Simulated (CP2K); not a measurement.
# InH2OF (SMILES [OH][InH][F]) at PBE/DZVP-MOLOPT-SR-GTH (core potential)

What is the vertical singlet–triplet gap of InH2OF at PBE/DZVP-MOLOPT-SR-GTH (core potential)? 

The results are computed with CP2K 2026.2.

4 further runs of the same task are left out: 2 that didn't finish, 2 set aside as unsound or not needed. Runs told in other sessions of the task aren't counted.

**1. The system as given**

InH2OF: 5 atoms, total charge 0, spin state singlet. SMILES: `[OH][InH][F]`. The coordinates come from a PBE0-D4/def2-TZVP relaxation. This is a higher conformer, about 10 kJ/mol above the lowest found by a separate search.

Bond lengths: O1–In2 1.966 Å, In2–F3 1.944 Å, O1–H4 0.960 Å, In2–H5 1.691 Å. Angles: O1–In2–F3 106.4°, O1–In2–H5 133.9°, F3–In2–H5 119.7°, In2–O1–H4 113.6°.

**2. The energy at PBE/DZVP-MOLOPT-SR-GTH (core potential)**

The input, mol.inp:

```
&GLOBAL
 PROJECT_NAME mol
 RUN_TYPE ENERGY
 PRINT_LEVEL MEDIUM
&END GLOBAL

&FORCE_EVAL
 METHOD QUICKSTEP
 &DFT
  BASIS_SET_FILE_NAME BASIS_MOLOPT
  POTENTIAL_FILE_NAME GTH_POTENTIALS
  ! Quickstep
  &QS
   METHOD GPW
   EPS_DEFAULT 1.0E-10
  &END QS
  &MGRID
   CUTOFF 400
   REL_CUTOFF 50
   NGRIDS 4
  &END MGRID
  &POISSON
   PERIODIC NONE
   POISSON_SOLVER MULTIPOLE
  &END POISSON
  &SCF
   SCF_GUESS ATOMIC
   EPS_SCF 1.0E-06
   MAX_SCF 40
   &OT
    MINIMIZER CG
    PRECONDITIONER FULL_ALL
   &END OT
   &OUTER_SCF
    EPS_SCF 1.0E-06
    MAX_SCF 10
   &END OUTER_SCF
  &END SCF
  ! exchange and correlation
  &XC
   &XC_FUNCTIONAL PBE
   &END XC_FUNCTIONAL
  &END XC
  &PRINT
   &MOMENTS
    PERIODIC F
    REFERENCE COM
    MAX_MOMENT 1
   &END MOMENTS
   &MO_CUBES
    NLUMO 1
    NHOMO -1
    WRITE_CUBE F
   &END MO_CUBES
   &HIRSHFELD OFF
   &END HIRSHFELD
  &END PRINT
 &END DFT
 &SUBSYS
  &CELL
   ABC 10.1 10.1 8.8
   PERIODIC NONE
  &END CELL
  &COORD
   SCALED T
   O    0.38998515   0.47565347   0.43917045
   In   0.56420297   0.51410891   0.52864773
   F    0.63408416   0.34606931   0.60040909
   H    0.34585644   0.55245545   0.39959091
   H    0.65414356   0.65393069   0.55139773
  &END COORD
  &KIND O
   BASIS_SET DZVP-MOLOPT-SR-GTH-q6
   POTENTIAL GTH-PBE-q6
  &END KIND
  &KIND In
   BASIS_SET DZVP-MOLOPT-SR-GTH-q13
   POTENTIAL GTH-PBE-q13
  &END KIND
  &KIND F
   BASIS_SET DZVP-MOLOPT-SR-GTH-q7
   POTENTIAL GTH-PBE-q7
  &END KIND
  &KIND H
   BASIS_SET DZVP-MOLOPT-SR-GTH-q1
   POTENTIAL GTH-PBE-q1
  &END KIND
 &END SUBSYS
&END FORCE_EVAL
```

Launch:

```
OMP_NUM_THREADS=1 cp2k.psmp -i mol.inp > mol.out 2>&1
```

Standard output, shortened:

```text
CP2K| version string:                                       CP2K version 2026.2
[...]
 GLOBAL| Method name                                                        CP2K
[...]
 GLOBAL| Run type                                                         ENERGY
[...]
 DFT| Spin restricted Kohn-Sham (RKS) calculation                            RKS
 DFT| Multiplicity                                                             1
[...]
 DFT| Charge                                                                   0
[...]
 FUNCTIONAL| PBE:
 QS| Method:                                                                 GPW
[...]
 QS| Density cutoff [a.u.]:                                                200.0
[...]
 QS| Relative density cutoff [a.u.]:                                        25.0
[...]
                             - Atoms:                                          5
[...]
                             - Spherical basis functions:                     61
[...]
 Number of electrons:                                                         28
[...]
     1 OT CG       0.15E+00    1.1     0.24829657       -95.8215558915 -9.58E+01
[...]
    27 OT CG       0.57E-01    1.1     0.00000057       -97.7471130324 -3.12E-11
  *** SCF run converged in    27 steps ***
[...]
  Overlap energy of the core charge distribution:               0.00000010696538
  Self energy of the core charge distribution:               -198.61056849228052
  Core Hamiltonian energy:                                     59.18223103442182
  Hartree energy:                                              57.98512670378977
  Exchange-correlation energy:                                -16.30390238531260
  Total energy:                                               -97.74711303241614
[...]
                     Mulliken Population Analysis
 #  Atom  Element  Kind  Atomic population                           Net charge
       1     O        1          6.414006                             -0.414006
       2     In       2         12.366084                              0.633916
       3     F        3          7.446063                             -0.446063
       4     H        4          0.887102                              0.112898
       5     H        4          0.886746                              0.113254
 # Total charge                             28.000000                  0.000000
[...]
  Dipole moment [Debye]
    X= -0.1331421E+00 Y=  0.4006306E+01 Z= -0.7488866E+00  Total=      4.0778727
[...]
 HOMO - LUMO gap [eV] :    5.055616
 ENERGY| Total FORCE_EVAL ( QS ) energy [hartree]            -97.747113032416138
[...]
```

Wall time 51 s (1 thread of Intel Xeon 6975P-C (Granite Rapids), shared host); peak memory 0.76 GiB.

**3. The triplet**

The input, molecule.inp:

```
&GLOBAL
 PROJECT molecule
 RUN_TYPE ENERGY
 PRINT_LEVEL MEDIUM
&END
&FORCE_EVAL
 METHOD QUICKSTEP
 &DFT
  BASIS_SET_FILE_NAME BASIS_MOLOPT
  POTENTIAL_FILE_NAME GTH_POTENTIALS
  CHARGE 0
  MULTIPLICITY 3
  SPIN_POLARIZED T
  &QS
   METHOD GPW
   EPS_DEFAULT 1.0E-10
  &END
  &MGRID
   CUTOFF 400
   REL_CUTOFF 50
   NGRIDS 4
  &END
  &POISSON
   PERIODIC NONE
   POISSON_SOLVER MULTIPOLE
  &END
  &SCF
   SCF_GUESS ATOMIC
   EPS_SCF 1.0E-06
   MAX_SCF 30
   &OT ON
    MINIMIZER DIIS
    PRECONDITIONER FULL_ALL
   &END
   &OUTER_SCF
    EPS_SCF 1.0E-06
    MAX_SCF 5
   &END
  &END
  &XC
   &XC_FUNCTIONAL PBE
   &END
  &END
  &PRINT
   &MOMENTS
    PERIODIC F
    REFERENCE COM
    MAX_MOMENT 1
   &END
   &MO_CUBES
    NLUMO 1
    NHOMO -1
    WRITE_CUBE F
   &END
   &HIRSHFELD OFF
   &END
  &END
 &END
 &SUBSYS
  &CELL
   ABC [angstrom] 10.1 10.1 8.8
   PERIODIC NONE
  &END
  &COORD
   UNIT bohr
   O     -2.4179046    -0.6536563    -1.0911279
   In     0.9072575     0.0803134     0.3968425
   F      2.2410262    -3.1269298     1.5902045
   H     -3.2601555     0.8122043    -1.7493195
   H      2.6238847     2.7489846     0.7751657
  &END
  &TOPOLOGY
   &CENTER_COORDINATES
   &END
  &END
  &KIND O
   BASIS_SET DZVP-MOLOPT-SR-GTH-q6
   POTENTIAL GTH-PBE-q6
  &END
  &KIND In
   BASIS_SET DZVP-MOLOPT-SR-GTH-q13
   POTENTIAL GTH-PBE-q13
  &END
  &KIND F
   BASIS_SET DZVP-MOLOPT-SR-GTH-q7
   POTENTIAL GTH-PBE-q7
  &END
  &KIND H
   BASIS_SET DZVP-MOLOPT-SR-GTH-q1
   POTENTIAL GTH-PBE-q1
  &END
 &END
&END
```

Launch:

```
OMP_NUM_THREADS=1 cp2k.psmp -i molecule.inp -o molecule.out
```

Standard output, shortened:

```text
CP2K| version string:                                       CP2K version 2026.2
[...]
 GLOBAL| Method name                                                        CP2K
[...]
 GLOBAL| Run type                                                         ENERGY
[...]
 DFT| Spin unrestricted (spin-polarized) Kohn-Sham calculation               UKS
 DFT| Multiplicity                                                             3
[...]
 DFT| Charge                                                                   0
[...]
 FUNCTIONAL| PBE:
 QS| Method:                                                                 GPW
[...]
 QS| Density cutoff [a.u.]:                                                200.0
[...]
 QS| Relative density cutoff [a.u.]:                                        25.0
[...]
                             - Atoms:                                          5
[...]
                             - Spherical basis functions:                     61
[...]
 Number of electrons:                                                         15
[...]
     1 OT DIIS     0.15E+00    1.8     0.11225084       -95.7597351440 -9.58E+01
[...]
    18 OT DIIS     0.15E+00    2.1     0.00000082       -97.5655741365 -6.88E-10
  *** SCF run converged in    18 steps ***
[...]
  Overlap energy of the core charge distribution:               0.00000010696531
  Self energy of the core charge distribution:               -198.61056849228052
  Core Hamiltonian energy:                                     59.31319941702769
  Hartree energy:                                              57.99960147079529
  Exchange-correlation energy:                                -16.26780663897391
  Total energy:                                               -97.56557413646614
[...]
  Dipole moment [Debye]
    X= -0.5747479E+00 Y=  0.3421806E+01 Z= -0.8880133E+00  Total=      3.5815726
[...]
 HOMO - LUMO gap [eV] :    0.465255
 ENERGY| Total FORCE_EVAL ( QS ) energy [hartree]            -97.565574136466140
[...]
```

Run time: 1.7 min. Hardware: 1 thread of Intel Xeon 6975P-C (Granite Rapids), shared host; peak memory 0.95 GiB.

**4. What came out**

Level: PBE/DZVP-MOLOPT-SR-GTH (core potential).

| quantity | value |
| --- | --- |
| singlet: total energy | -97.74711 Eh |
| singlet: dipole moment | 4.08 D |
| singlet: HOMO energy | -7.32 eV |
| singlet: LUMO energy | -2.27 eV |
| singlet: HOMO–LUMO gap | 5.06 eV |
| triplet: total energy | -97.56557 Eh |
| triplet: dipole moment | 3.58 D |
| triplet: HOMO energy (highest over α and β) | -2.98 eV |
| triplet: ⟨S²⟩ | 2.005 |
| vertical energy of the triplet above the singlet | 4.940 eV |

In words: At this shape the triplet lies 4.94 eV (114 kcal/mol) above the singlet.
